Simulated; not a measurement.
# PaSi2 (AlB2 type): a single-point run

Wanted: a converged single-point run for PaSi2 (AlB2 type), and a check of what comes out. The structure is shown as the input types it.

Program: an electronic-structure code. Level of theory: DFT PBEsol, scalar-relativistic, plane waves, PAW. These are calculated values, not measurements.

## Step 1: The system as given

It takes space group P6/mmm (No. 191, hexagonal). Conventional cell: a = 4.015 Å, b = 4.015 Å, c = 3.890 Å, α = 90.00°, β = 90.00°, γ = 120.00°. Around Pa (site symmetry 6/mmm) lie 12 Si at 3.03 Å. Around Si (site symmetry -6m2) lie 3 Si at 2.32 Å and 6 Pa at 3.03 Å.

As a file:

```cif
data_structure
_symmetry_space_group_name_H-M 'P 1'
_symmetry_Int_Tables_number 1
_cell_length_a 4.0151
_cell_length_b 4.0151
_cell_length_c 3.8904
_cell_angle_alpha 90.000
_cell_angle_beta 90.000
_cell_angle_gamma 120.000
_cell_volume 54.31
loop_
_atom_site_label
_atom_site_type_symbol
_atom_site_fract_x
_atom_site_fract_y
_atom_site_fract_z
_atom_site_occupancy
Pa1 Pa 0.00000 0.00000 0.00000 1
Si1 Si 0.33333 0.66667 0.50000 1
Si2 Si 0.66667 0.33333 0.50000 1
```

## Step 2: Running it

Input file input.yaml:

```yaml
crystal:
  lattice:
    - [4.015058055805, 0.0, 0.0]
    - [-2.007529027902, 3.477142273996, 0.0]
    - [0.0, 0.0, 3.8904436498]
  atoms:
    - { symbol: Pa, position: [0.0, 0.0, 0.0], spin: 2.0 }
    - { symbol: Si, position: [0.3333333333333, 0.6666666666667, 0.5] }
    - { symbol: Si, position: [0.6666666666667, 0.3333333333333, 0.5] }
basis:
  ecutwfc: 420
  ecutrho_ratio: 4
kpoints:
  mp_grid: { grid: [10, 10, 8] }
hamiltonian:
  xc: pbesol
scf:
  occupations: { method: gaussian, width: 0.05 }
  convergence: { dr2_threshold: 1.0e-20 }
  max_iter: 100
output:
  forces: true
  stress: true
magnetization:
  spin_polarized: true
```

Command:

```console
$ dft run input.yaml --threads 4 --pin off --max-ram 4096MiB --backend cpu --events-out ev --progress --plain --runs-dir out
```

What happens when this is run?

This run ends as converged, with warnings (seeded moment not kept). Its log warns: «the starting moments were not kept: the SCF closed with an absolute magnetisation of 4.3e-12 μB, where they sum to 2 μB in size (1 site) ...»

In the input, scf.convergence.dr2_threshold is 1.0e-20. The risk with such a value is known (threshold out of reach). It still converged here, which does not make the setting sound.

Run again and compare: delete scf.convergence.dr2_threshold (the default then holds).

Time and hardware: the run behind this (3 atoms in its input) took 6.5 s on 4 threads (processor not recorded). The program was a development build.
